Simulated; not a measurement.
**Zn3C4: what a guessed cell relaxes into**

Aim: relax a trial structure of Zn3C4 and see where it ends.

Method: DFT PBE, scalar-relativistic, plane waves, PAW.

### 1 Starting point

The structure is cubic, space group Pm-3m (No. 221). Conventional cell: a = 4.577 Å, b = 4.577 Å, c = 4.577 Å, α = 90.00°, β = 90.00°, γ = 90.00°. Zn (site symmetry 4/mmm) is surrounded by 4 C at 2.29 Å. C (site symmetry 4/mmm) has 4 Zn at 2.29 Å and 2 C at 2.29 Å as nearest neighbours. Around C (site symmetry m-3m) lie 6 C at 2.29 Å.

Structure file:

```cif
data_structure
_symmetry_space_group_name_H-M 'Pm-3m'
_symmetry_Int_Tables_number 221
_cell_length_a 4.5771
_cell_length_b 4.5771
_cell_length_c 4.5771
_cell_angle_alpha 90.000
_cell_angle_beta 90.000
_cell_angle_gamma 90.000
_cell_volume 95.89
loop_
_atom_site_label
_atom_site_type_symbol
_atom_site_symmetry_multiplicity
_atom_site_Wyckoff_symbol
_atom_site_fract_x
_atom_site_fract_y
_atom_site_fract_z
_atom_site_occupancy
Zn1 Zn 3 c 0.00000 0.50000 0.50000 1
C1 C 3 d 0.50000 0.00000 0.00000 1
C2 C 1 a 0.00000 0.00000 0.00000 1
```

The cell is invented: random cell by space group and Wyckoff sites (Pm-3m, No. 221). The dimensions are guesses.

### 2 A first look at the guess

File input.yaml:

```yaml
crystal:
  lattice:
    - [4.57713134, 0.0, 0.0]
    - [0.0, 4.57713134, 0.0]
    - [0.0, 0.0, 4.57713134]
  atoms:
    - { symbol: Zn, position: [0.0, 0.5, 0.5] }
    - { symbol: Zn, position: [0.5, 0.0, 0.5] }
    - { symbol: Zn, position: [0.5, 0.5, 0.0] }
    - { symbol: C, position: [0.5, 0.0, 0.0] }
    - { symbol: C, position: [0.0, 0.5, 0.0] }
    - { symbol: C, position: [0.0, 0.0, 0.5] }
    - { symbol: C, position: [0.0, 0.0, 0.0] }
basis:
  ecutwfc: 420
kpoints:
  mp_grid: { grid: [4, 4, 4] }
hamiltonian:
  xc: pbe
scf:
  occupations: { method: gaussian, width: 0.1 }
  lower_state_search: "off"
output:
  forces: true
  stress: true
  eigenvalues: true
```

On the command line:

```
dft run input.yaml --threads 1 --pin off --max-ram 2048MiB --backend cpu --events-out ev --progress --plain --runs-dir out
```

Standard output (excerpt; [...] marks lines left out):

```text
[...]
SCF converged after 8 iterations
Free energy (F): -10945.694682 eV
[...]
E sigma→0 (E₀):  -10945.682144 eV
Entropy (-TS):   -0.025076 eV (-3.582 meV/atom)
Fermi energy:    6.883726 eV
[...]
--- Forces (eV/Å), atoms counted from 1 ---
  atom   1  Zn     0.00000000     0.00000000    -0.00000000
  atom   2  Zn     0.00000000    -0.00000000    -0.00000000
  atom   3  Zn     0.00000000    -0.00000000     0.00000000
  atom   4  C     -0.00000000    -0.00000000     0.00000000
  atom   5  C     -0.00000000     0.00000000     0.00000000
  atom   6  C     -0.00000000    -0.00000000    -0.00000000
  atom   7  C     -0.00000000     0.00000000    -0.00000000
[...]
--- Stress (GPa, compression-positive) ---
      -23.214921       0.000000       0.000000
        0.000000     -23.214921       0.000000
        0.000000       0.000000     -23.214921
  P = ⅓ Tr σ = -23.2149 GPa (-232.149 kbar)
--- Band table (eV; the first three rows and the last of 10) ---
[...]
```

It took 2.4 s on 1 thread of Arm Neoverse V1, shared host; peak memory 0.33 GiB.

Read-out: pressure -23.2 GPa, largest force 0.00 eV/Å, gap on this mesh none (metal). A guess like this is first relaxed loosely on the coarse mesh.

### 3 Spin check on a coarse mesh

Changes to input.yaml since step 2:

```diff
@@ -9,6 +9,6 @@
     - { symbol: Zn, position: [0.5, 0.5, 0.0] }
-    - { symbol: C, position: [0.5, 0.0, 0.0] }
-    - { symbol: C, position: [0.0, 0.5, 0.0] }
-    - { symbol: C, position: [0.0, 0.0, 0.5] }
-    - { symbol: C, position: [0.0, 0.0, 0.0] }
+    - { symbol: C, position: [0.5, 0.0, 0.0], spin: 1.0 }
+    - { symbol: C, position: [0.0, 0.5, 0.0], spin: 1.0 }
+    - { symbol: C, position: [0.0, 0.0, 0.5], spin: 1.0 }
+    - { symbol: C, position: [0.0, 0.0, 0.0], spin: 1.0 }
 basis:
@@ -26 +26,4 @@
   eigenvalues: true
+  populations: true
+magnetization:
+  spin_polarized: true
```

On the command line:

```
dft run input.yaml --threads 1 --pin off --max-ram 2048MiB --backend cpu --events-out ev --progress --plain --runs-dir out
```

Standard output (excerpt; [...] marks lines left out):

```text
[...]
SCF converged after 21 iterations
Magnetization: 0.0000 μB (26.0000 up, 26.0000 down)
Absolute magnetization: 0.0000 μB (∫|ρ↑−ρ↓|, with the PAW one-centre terms)
Spin contamination: 0.0000 ħ² per cell (⟨S²⟩ above its minimum at these occupations)
[...]
        0.000000       0.000000     -23.214868
  P = ⅓ Tr σ = -23.2149 GPa (-232.149 kbar)
--- Band table (eV; the first three rows and the last of 20) ---
[...]
--- Löwdin populations: 7 sites ---
  site symbol       q [e]    m [muB]
     0     Zn     10.7775    -0.0000
     1     Zn     10.7775    -0.0000
     2     Zn     10.7775    -0.0000
     3      C      4.9719     0.0000
     4      C      4.9719     0.0000
     5      C      4.9719     0.0000
     6      C      4.1285     0.0000
  spilling = 0.011986 (of n_electrons = 52.000000)
```

It took 10 s on 1 thread of Arm Neoverse V1, shared host; peak memory 0.37 GiB.

Site by site:

| atom | Löwdin electrons |
| --- | --- |
| Zn1 | 10.78 |
| Zn2 | 10.78 |
| Zn3 | 10.78 |
| C4 | 4.97 |
| C5 | 4.97 |
| C6 | 4.97 |
| C7 | 4.13 |

The Löwdin counts miss 0.62 of the 52 electrons, which the atomic orbitals do not span, so they are no charges.

The same cell is solved with trial moments on C. The largest site moment that stays is 0.00 μB and the cell's total 0.00 μB. The workflow keeps spin only above 0.25 μB on a site, so the next run goes without spin.

### 4 A loose first relaxation

File input.yaml:

```yaml
crystal:
  lattice:
    - [4.57713134, 0.0, 0.0]
    - [0.0, 4.57713134, 0.0]
    - [0.0, 0.0, 4.57713134]
  atoms:
    - { symbol: Zn, position: [0.0, 0.5, 0.5] }
    - { symbol: Zn, position: [0.5, 0.0, 0.5] }
    - { symbol: Zn, position: [0.5, 0.5, 0.0] }
    - { symbol: C, position: [0.5, 0.0, 0.0] }
    - { symbol: C, position: [0.0, 0.5, 0.0] }
    - { symbol: C, position: [0.0, 0.0, 0.5] }
    - { symbol: C, position: [0.0, 0.0, 0.0] }
basis:
  ecutwfc: 420
kpoints:
  mp_grid: { grid: [4, 4, 4] }
hamiltonian:
  xc: pbe
scf:
  occupations: { method: gaussian, width: 0.1 }
  lower_state_search: "off"
output:
  forces: true
  stress: true
  eigenvalues: true
relax:
  adjacent_minimum: "off"
  f_tol: 0.04
  max_steps: 70
  cell: { stress_tol: 0.4 }
```

On the command line:

```
dft run input.yaml --threads 1 --pin off --max-ram 2048MiB --backend cpu --events-out ev --progress --plain --runs-dir out
```

Standard output:

```text
Warning: RAYON_NUM_THREADS=1 ignored (pool sized by the plan → 1); use --threads N
Engine: dft, aarch64-unknown-linux-gnu
Pseudopotentials: kind: paw
Pseudopotential: Zn, paw, valence charge 12, recommended cutoff 420 eV (normal), Zn.paw
Pseudopotential: C, paw, valence charge 4, recommended cutoff 420 eV (normal), C.paw
Functional definition: PBE
  parameter kappa = 0.804
  parameter beta = 0.06672455060314922
  exchange = pbe_x(kappa = kappa, mu = beta*pi^2/3)
  correlation = pbe_c(beta = beta)
Crystal: 7 atoms, lattice volume = 95.892 Å³
Basis set: ecut = 420 eV, 1863 PW (Γ), exchange–correlation on 64×64×64 points (8 copies of the dense FFT grid, shifted against one another)
Bands: 33, of which v1, the nominal top of the filled ones, is band 26 counted from 1 (25 counted from 0)
Symmetry: 48 space group operations
Space group: Pm-3m (ITA 221), of the structure as read, at distance tolerance 4.6e-5 Å
k-points: 10 of 64
Non-local potential: Zn, projectors of the file, l = 0: 2, l = 1: 2, l = 2: 3, l = 3: 1
Non-local potential: C, projectors of the file, l = 0: 2, l = 1: 2, l = 2: 1
PAW form: soft (Blöchl's): semilocal exchange-correlation on the pseudo side does not see the compensation charge
PAW one-centre angular grid: Zn, 590 points (default); XC on 64 Gauss nodes
PAW one-centre angular grid: C, 110 points (default); XC on 64 Gauss nodes
Initial density: superposition of atomic densities (neutral atoms: chi_scale 0, normalization atom), corrected by the library's trained network
Initial wavefunctions: pseudopotential atomic-orbital guess
Functional: x = pbe(κ = 0.804, μ = 0.2195149727645171), c = pbe(β = 0.06672455060314922)
SCF iter   1: F=—  HF=-10945.707660 eV  |F-HF|=—  |Δ(HF+E_count)|=         —  Δρ=5.59e-3  dr2=4.97e-2  ethr=1.77e-3  ⟨swp⟩=5.5  Hψ=1341  notcnv=0  defer=1
preconditioner: auto → Resta (q_TF=auto, 2.464 Å⁻¹)  ε∞=11.1  [insulator: Δε(μ)=0.141 eV  Ē_g=8.621 eV  σ=0.100 eV  W_gap=0.66  n_scr=26 (ndim 8)  ℏωp=27.3 eV  f_vac=0.000  D(μ)=4.91/eV (n_scr^D=32)  ε∞_Penn≈11.1]
SCF iter   2: F=—  HF=-10945.700328 eV  |F-HF|=—  |Δ(HF+E_count)|=   7.33e-3  Δρ=2.78e-3  dr2=2.10e-2  ethr=9.56e-5  ⟨swp⟩=1.0  Hψ=410  notcnv=0  defer=1
SCF iter   3: F=—  HF=-10945.696775 eV  |F-HF|=—  |Δ(HF+E_count)|=   3.55e-3  Δρ=2.23e-3  dr2=4.98e-3  ethr=4.04e-5  ⟨swp⟩=2.2  Hψ=539  notcnv=0  defer=1
SCF iter   4: F=—  HF=-10945.694561 eV  |F-HF|=—  |Δ(HF+E_count)|=   2.21e-3  Δρ=7.22e-4  dr2=5.59e-4  ethr=9.58e-6  ⟨swp⟩=2.0  Hψ=511  notcnv=0  defer=1
SCF iter   5: F=—  HF=-10945.694550 eV  |F-HF|=—  |Δ(HF+E_count)|=   1.15e-5  Δρ=1.26e-4  dr2=2.13e-5  ethr=1.08e-6  ⟨swp⟩=2.8  Hψ=561  notcnv=0  defer=2
SCF iter   6: F=—  HF=-10945.694682 eV  |F-HF|=—  |Δ(HF+E_count)|=   1.32e-4  Δρ=2.81e-5  dr2=7.28e-7  ethr=4.11e-8  ⟨swp⟩=2.4  Hψ=475  notcnv=0  defer=2
SCF iter   7: F=—  HF=-10945.694682 eV  |F-HF|=—  |Δ(HF+E_count)|=   7.45e-7  Δρ=1.13e-5  dr2=1.12e-7  ethr=1.92e-10  ⟨swp⟩=7.7  Hψ=1430  notcnv=0
SCF iter   8: F=-10945.694682 eV  HF=-10945.694682 eV  |F-HF|=1.62e-9  |Δ(HF+E_count)|=   5.89e-8  Δρ=2.01e-6  dr2=3.31e-9  ethr=1.92e-10  ⟨swp⟩=4.0  Hψ=1012  notcnv=0
SCF 1 converged in 8 iterations: F = -10945.694682 eV  dr2 = 3.31e-9
relax step   1: F+E_penalty+E_count = -10945.69468241 eV  Δ(F+E_penalty+E_count) = +0.000e0 eV  max|allowed force component| = 3.903e-29 eV/Å  Δτ_max = 0.0000 Å  P = -23.215 GPa  Ω = 95.892 Å³  (8 SCF iters, dr2 threshold 1.00e-7 eV, accepted)
Crystal: 7 atoms, lattice volume = 82.540 Å³
Basis set: ecut = 420 eV, 1575 PW (Γ), exchange–correlation on 64×64×64 points (8 copies of the dense FFT grid, shifted against one another)
Initial density: handed on by an earlier stage of this run
Initial wavefunctions: those handed on with the density
iter 1 solved again at ethr=5.46e-4 eV; its pass at ethr=3.10e-3 eV (dr2=2.84e-1 eV) is discarded
SCF iter   1: F=—  HF=-10947.514876 eV  |F-HF|=—  |Δ(HF+E_count)|=         —  Δρ=1.79e-2  dr2=2.85e-1  ethr=5.46e-4  ⟨swp⟩=1.1  Hψ=1958  notcnv=0
preconditioner: auto → Resta (q_TF=auto, 2.526 Å⁻¹)  ε∞=11.1  [insulator: Δε(μ)=0.190 eV  Ē_g=9.254 eV  σ=0.100 eV  W_gap=0.82  n_scr=26 (ndim 8)  ℏωp=29.5 eV  f_vac=0.000  D(μ)=2.37/eV (n_scr^D=18)  ε∞_Penn≈11.1]
SCF iter   2: F=—  HF=-10947.462298 eV  |F-HF|=—  |Δ(HF+E_count)|=   5.26e-2  Δρ=6.67e-3  dr2=5.20e-2  ethr=5.46e-4  ⟨swp⟩=3.0  Hψ=632  notcnv=0
SCF iter   3: F=—  HF=-10947.449758 eV  |F-HF|=—  |Δ(HF+E_count)|=   1.25e-2  Δρ=3.72e-3  dr2=8.34e-3  ethr=9.99e-5  ⟨swp⟩=2.7  Hψ=660  notcnv=0  defer=1
SCF iter   4: F=—  HF=-10947.447194 eV  |F-HF|=—  |Δ(HF+E_count)|=   2.56e-3  Δρ=8.58e-4  dr2=5.10e-4  ethr=1.60e-5  ⟨swp⟩=2.0  Hψ=536  notcnv=0  defer=3
SCF iter   5: F=—  HF=-10947.447358 eV  |F-HF|=—  |Δ(HF+E_count)|=   1.65e-4  Δρ=2.04e-4  dr2=4.59e-5  ethr=9.81e-7  ⟨swp⟩=2.3  Hψ=573  notcnv=0  defer=3
SCF iter   6: F=—  HF=-10947.447348 eV  |F-HF|=—  |Δ(HF+E_count)|=   1.07e-5  Δρ=6.04e-5  dr2=2.54e-6  ethr=8.83e-8  ⟨swp⟩=2.2  Hψ=510  notcnv=0  defer=3
SCF iter   7: F=-10947.447349 eV  HF=-10947.447349 eV  |F-HF|=5.33e-8  |Δ(HF+E_count)|=   9.39e-7  Δρ=1.49e-5  dr2=3.14e-7  ethr=1.35e-9  ⟨swp⟩=8.5  Hψ=1470  notcnv=0
SCF 2 converged in 7 iterations: F = -10947.447349 eV  dr2 = 3.14e-7
relax step   2: F+E_penalty+E_count = -10947.44734870 eV  Δ(F+E_penalty+E_count) = -1.753e0 eV  max|allowed force component| = 1.279e-29 eV/Å  Δτ_max = 0.0000 Å  P = -16.865 GPa  Ω = 82.540 Å³  energy of the carried Pulay correction = +2.203e-2 eV  (7 SCF iters, dr2 threshold 7.00e-7 eV, accepted)
Crystal: 7 atoms, lattice volume = 70.489 Å³
Basis set: ecut = 420 eV, 1357 PW (Γ), exchange–correlation on 64×64×64 points (8 copies of the dense FFT grid, shifted against one another)
iter 1 solved again at ethr=8.91e-4 eV; its pass at ethr=3.10e-3 eV (dr2=4.63e-1 eV) is discarded
SCF iter   1: F=—  HF=-10948.317538 eV  |F-HF|=—  |Δ(HF+E_count)|=         —  Δρ=2.60e-2  dr2=4.65e-1  ethr=8.91e-4  ⟨swp⟩=1.0  Hψ=1959  notcnv=0
preconditioner: auto → Resta (q_TF=auto, 2.593 Å⁻¹)  ε∞=10.8  [insulator: Δε(μ)=0.233 eV  Ē_g=10.163 eV  σ=0.100 eV  W_gap=0.89  n_scr=18 (ndim 8)  ℏωp=31.9 eV  f_vac=0.000  D(μ)=1.44/eV (n_scr^D=6)  ε∞_Penn≈10.8]
SCF iter   2: F=—  HF=-10948.226802 eV  |F-HF|=—  |Δ(HF+E_count)|=   9.07e-2  Δρ=9.74e-3  dr2=8.48e-2  ethr=8.91e-4  ⟨swp⟩=3.2  Hψ=638  notcnv=0
SCF iter   3: F=—  HF=-10948.202800 eV  |F-HF|=—  |Δ(HF+E_count)|=   2.40e-2  Δρ=5.17e-3  dr2=1.41e-2  ethr=1.63e-4  ⟨swp⟩=3.0  Hψ=708  notcnv=0  defer=6
SCF iter   4: F=—  HF=-10948.198346 eV  |F-HF|=—  |Δ(HF+E_count)|=   4.45e-3  Δρ=1.04e-3  dr2=5.37e-4  ethr=2.71e-5  ⟨swp⟩=2.0  Hψ=572  notcnv=0  defer=7
SCF iter   5: F=—  HF=-10948.198541 eV  |F-HF|=—  |Δ(HF+E_count)|=   1.95e-4  Δρ=2.64e-4  dr2=4.90e-5  ethr=1.03e-6  ⟨swp⟩=2.0  Hψ=545  notcnv=0  defer=7
SCF iter   6: F=—  HF=-10948.198526 eV  |F-HF|=—  |Δ(HF+E_count)|=   1.50e-5  Δρ=6.87e-5  dr2=2.75e-6  ethr=9.42e-8  ⟨swp⟩=2.4  Hψ=537  notcnv=0  defer=7
SCF iter   7: F=-10948.198526 eV  HF=-10948.198527 eV  |F-HF|=1.22e-7  |Δ(HF+E_count)|=   8.27e-7  Δρ=1.65e-5  dr2=3.27e-7  ethr=1.35e-9  ⟨swp⟩=9.6  Hψ=1510  notcnv=0
SCF 3 converged in 7 iterations: F = -10948.198526 eV  dr2 = 3.27e-7
relax step   3: F+E_penalty+E_count = -10948.19852641 eV  Δ(F+E_penalty+E_count) = -7.512e-1 eV  max|allowed force component| = 4.442e-30 eV/Å  Δτ_max = 0.0000 Å  P = +0.182 GPa  Ω = 70.489 Å³  energy of the carried Pulay correction = +4.496e-2 eV  (7 SCF iters, dr2 threshold 7.00e-7 eV, accepted)
Basis set: ecut = 420 eV, 1357 PW (Γ), exchange–correlation on 60×60×60 points (8 copies of the dense FFT grid, shifted against one another)
Initial wavefunctions: pseudopotential atomic-orbital guess (no wavefunctions were taken with the density)
iter 1 solved again at ethr=1.47e-7 eV; its pass at ethr=3.10e-3 eV (dr2=7.66e-5 eV) is discarded
SCF iter   1: F=—  HF=-10948.180258 eV  |F-HF|=—  |Δ(HF+E_count)|=         —  Δρ=6.52e-4  dr2=6.00e-5  ethr=1.47e-7  ⟨swp⟩=3.0  Hψ=2196  notcnv=0
preconditioner: auto → Resta (q_TF=auto, 2.593 Å⁻¹)  ε∞=10.4  [insulator: Δε(μ)=0.207 eV  Ē_g=10.386 eV  σ=0.100 eV  W_gap=0.85  n_scr=18 (ndim 8)  ℏωp=31.9 eV  f_vac=0.000  D(μ)=1.70/eV (n_scr^D=6)  ε∞_Penn≈10.4]
SCF iter   2: F=—  HF=-10948.180321 eV  |F-HF|=—  |Δ(HF+E_count)|=   6.31e-5  Δρ=5.91e-4  dr2=9.85e-5  ethr=1.15e-7  ⟨swp⟩=2.0  Hψ=559  notcnv=0
SCF iter   3: F=—  HF=-10948.180402 eV  |F-HF|=—  |Δ(HF+E_count)|=   8.09e-5  Δρ=1.24e-4  dr2=3.03e-6  ethr=1.15e-7  ⟨swp⟩=2.0  Hψ=486  notcnv=0
SCF iter   4: F=—  HF=-10948.180403 eV  |F-HF|=—  |Δ(HF+E_count)|=   9.64e-7  Δρ=1.73e-5  dr2=1.89e-7  ethr=5.83e-9  ⟨swp⟩=2.1  Hψ=590  notcnv=0
SCF iter   5: F=—  HF=-10948.180404 eV  |F-HF|=—  |Δ(HF+E_count)|=   5.39e-7  Δρ=4.96e-6  dr2=1.19e-8  ethr=3.63e-10  ⟨swp⟩=2.0  Hψ=545  notcnv=0
SCF iter   6: F=-10948.180404 eV  HF=-10948.180404 eV  |F-HF|=6.69e-10  |Δ(HF+E_count)|=   9.63e-9  Δρ=1.02e-6  dr2=1.30e-9  ethr=8.62e-12  ⟨swp⟩=4.7  Hψ=1250  notcnv=0
SCF 4 converged in 6 iterations: F = -10948.180404 eV  dr2 = 1.30e-9
relax step   4: F+E_penalty+E_count = -10948.18040351 eV  Δ(F+E_penalty+E_count) = +1.812e-2 eV  max|allowed force component| = 5.776e-30 eV/Å  Δτ_max = 0.0000 Å  P = -0.121 GPa  Ω = 70.489 Å³  stress off target by 1.21e-1 GPa  SCF on the basis re-selected at this cell (its energy is not comparable with the rows above)  (6 SCF iters)
basis re-selected at this cell: Δ(F+E_penalty+E_count) = +1.812e-2 eV, ΔP = -0.303 GPa vs the last step (what re-selecting the basis moved, of the pressure what is left beyond the Pulay correction that the steps carried, after the strain that the cell walked since its last selection, with what the two solves' SCF thresholds leave and, on support functions, any second-order correction that the steps lacked; it is no measure of the basis error at this ecutwfc). The dense FFT grid was sized anew with the basis: this SCF ran on 30×30×30 points, the steps before it on 32×32×32, so part of this shift can come from that change (see relax.cell in the input reference). This SCF's stress stands 1.21e-1 GPa from its target on what of the cell is left free (relax.cell.stress_tol is 4.00e-1 GPa) and its largest allowed force component is 5.78e-30 eV/Å (relax.f_tol is 4.00e-2 eV/Å): within both
SCF converged after 6 iterations
Free energy (F): -10948.180404 eV
Harris-Foulkes:  -10948.180404 eV  (|F-HF|=6.69e-10)
Internal energy: -10948.171913 eV  (E = F + TS)
E sigma→0 (E₀):  -10948.176158 eV
Entropy (-TS):   -0.008491 eV (-1.213 meV/atom)
Fermi energy:    11.180147 eV
--- Per-component energies (eV) ---
  E_band       = 215.683766
  E_kinetic    = 722.248832
  E_local      = -4952.201600  (includes V_loc(G=0)·N_el)
  E_nonlocal   = 1935.446324
  E_hartree    = 2041.859705
  E_xc         = -602.020937
  E_vxc        = -391.924423  (∫ρ·V_xc dr)
  E_paw        = -5858.675462  (= ΣΔE_a)
  E_vpaw       = -1181.604347  (= ΣTr[D̂ρ^β])
  E_aug_tail   = -0.001051  (compensation charges beyond the density's cutoff)
  E_ewald      = -4234.827724
  E_smearing   = -0.008491  (= −TS)
  E_closure    = 0.000000  (closes the sum)
  Σ components = -10948.180404   (vs F -10948.180404, Δ=0.00e0)
--- Forces (eV/Å), atoms counted from 1 ---
  atom   1  Zn     0.00000000     0.00000000    -0.00000000
  atom   2  Zn     0.00000000    -0.00000000     0.00000000
  atom   3  Zn    -0.00000000     0.00000000    -0.00000000
  atom   4  C      0.00000000    -0.00000000    -0.00000000
  atom   5  C      0.00000000     0.00000000    -0.00000000
  atom   6  C     -0.00000000     0.00000000     0.00000000
  atom   7  C     -0.00000000     0.00000000    -0.00000000
  max |Σ_I F_I| component: 7.17e-30 eV/Å
--- Stress (GPa, compression-positive) ---
       -0.120827      -0.000000      -0.000000
       -0.000000      -0.120827      -0.000000
       -0.000000      -0.000000      -0.120827
  P = ⅓ Tr σ = -0.1208 GPa (-1.208 kbar)
--- Band table (eV; the first three rows and the last of 10) ---
  k-point 0: bands = ["-4.4216", "-0.0054", "-0.0054", "2.8733", "3.1722", "3.1722", "3.1722", "3.7520", "3.7520", "3.7520", "3.7700", "3.7700", "3.8770", "4.0687", "4.0687", "4.0687", "4.4273", "4.4273", "4.4273", "4.7363", "5.8438", "5.8438", "9.2068", "9.2068", "9.2068", "9.7338", "9.7338", "9.7338", "12.7109", "15.9367", "15.9367", "18.1871", "18.1871"]
  k-point 1: bands = ["-4.0225", "-0.6658", "0.2771", "2.8344", "3.0386", "3.1159", "3.1159", "3.2015", "3.5587", "3.5587", "3.5623", "3.6997", "3.7244", "3.7907", "3.8527", "3.8527", "4.0689", "4.9948", "5.2067", "5.2067", "5.5497", "8.2713", "8.6656", "8.6656", "8.8726", "8.9970", "9.8029", "9.8029", "13.9775", "15.5911", "17.0381", "17.5321", "17.5321"]
  k-point 2: bands = ["-3.3328", "-1.7277", "0.6552", "2.7431", "3.0270", "3.0270", "3.1112", "3.2029", "3.2345", "3.4893", "3.5608", "3.5608", "3.6801", "3.6801", "3.6933", "3.7912", "4.0690", "4.5721", "5.3198", "6.0626", "6.0626", "7.7112", "7.7112", "8.3156", "8.6652", "10.0684", "10.0684", "12.4804", "12.5660", "14.9371", "15.7854", "16.9297", "16.9297"]
  k-point 9: bands = ["-0.8696", "-0.1976", "-0.1976", "-0.1976", "2.4198", "2.4198", "2.4198", "2.8000", "2.8000", "2.8000", "3.4185", "3.4185", "3.4185", "3.7956", "3.7956", "3.9481", "3.9481", "3.9481", "4.0197", "5.8841", "5.8841", "5.8841", "8.2178", "12.3119", "12.3119", "12.9120", "12.9120", "12.9120", "13.3527", "13.3527", "13.3527", "15.5425", "20.1031"]
--- Relaxed structure (3 steps of the walk, 3 accepted, 1 SCFs on fresh bases) ---
  F+E_penalty+E_count = -10948.18040351 eV   max|allowed force component| = 5.776e-30 eV/Å   (the final SCF, on the basis selected at the relaxed cell)
  cell:  # Å, volume = 70.4891 Å³
    - [4.1308610343500005, -2.8307157828441563e-33, 1.5407439555097887e-33]
    - [-2.8307157828441563e-33, 4.1308610343500005, 7.703719777548943e-34]
    - [1.5407439555097887e-33, 2.5679065925163143e-34, 4.1308610343500005]
  atoms:
    - { symbol: Zn, position: [4.483228353832323e-35, 0.5, 0.5] }
    - { symbol: Zn, position: [0.5, -3.756895268565694e-36, 0.5] }
    - { symbol: Zn, position: [0.5, 0.5, 6.261492114235264e-37] }
    - { symbol: C, position: [0.5, 3.2559758994344274e-36, -2.504596845714333e-37] }
    - { symbol: C, position: [-6.036078398172434e-35, 0.5, -1.12706858057037e-36] }
    - { symbol: C, position: [-6.036078398172492e-35, 6.762411483431671e-36, 0.5] }
    - { symbol: C, position: [-1.4626845578970851e-34, 6.762411483432859e-36, -2.8802863725721976e-36] }
```

Run time: 9.5 s. Hardware: 1 thread of Arm Neoverse V1, shared host; peak memory 0.35 GiB.

Step by step:

| step | energy from step 1 (eV/cell) | largest force component (eV/Å) | pressure (GPa) | volume (Å³) |
| --- | --- | --- | --- | --- |
| 1 | 0.0000 | 0.0000 | -23.21 | 95.89 |
| 2 | -1.7527 | 0.0000 | -16.87 | 82.54 |
| 3 | -2.5038 | 0.0000 | 0.18 | 70.49 |
| 4 | -2.4857 | 0.0000 | -0.12 | 70.49 |

Step 1 is the start. Step 4 repeats the geometry before it on a plane-wave basis chosen anew for that cell, so its energy need not be comparable with the rows above.

|  | before | after | change |
| --- | --- | --- | --- |
| a (Å) | 4.577 | 4.131 | -9.7 % |
| b (Å) | 4.577 | 4.131 | -9.7 % |
| c (Å) | 4.577 | 4.131 | -9.7 % |
| volume (Å³/atom) | 13.70 | 10.07 | -26.5 % |
| shortest distance (Å) | 2.289 | 2.065 | -9.8 % |
| space group (0.01 Å) | Pm-3m | Pm-3m | same |

Forces and stress were held to the start's 48 operations: a distortion of lower symmetry was not tested.

(Continued in part 2 of 2.)
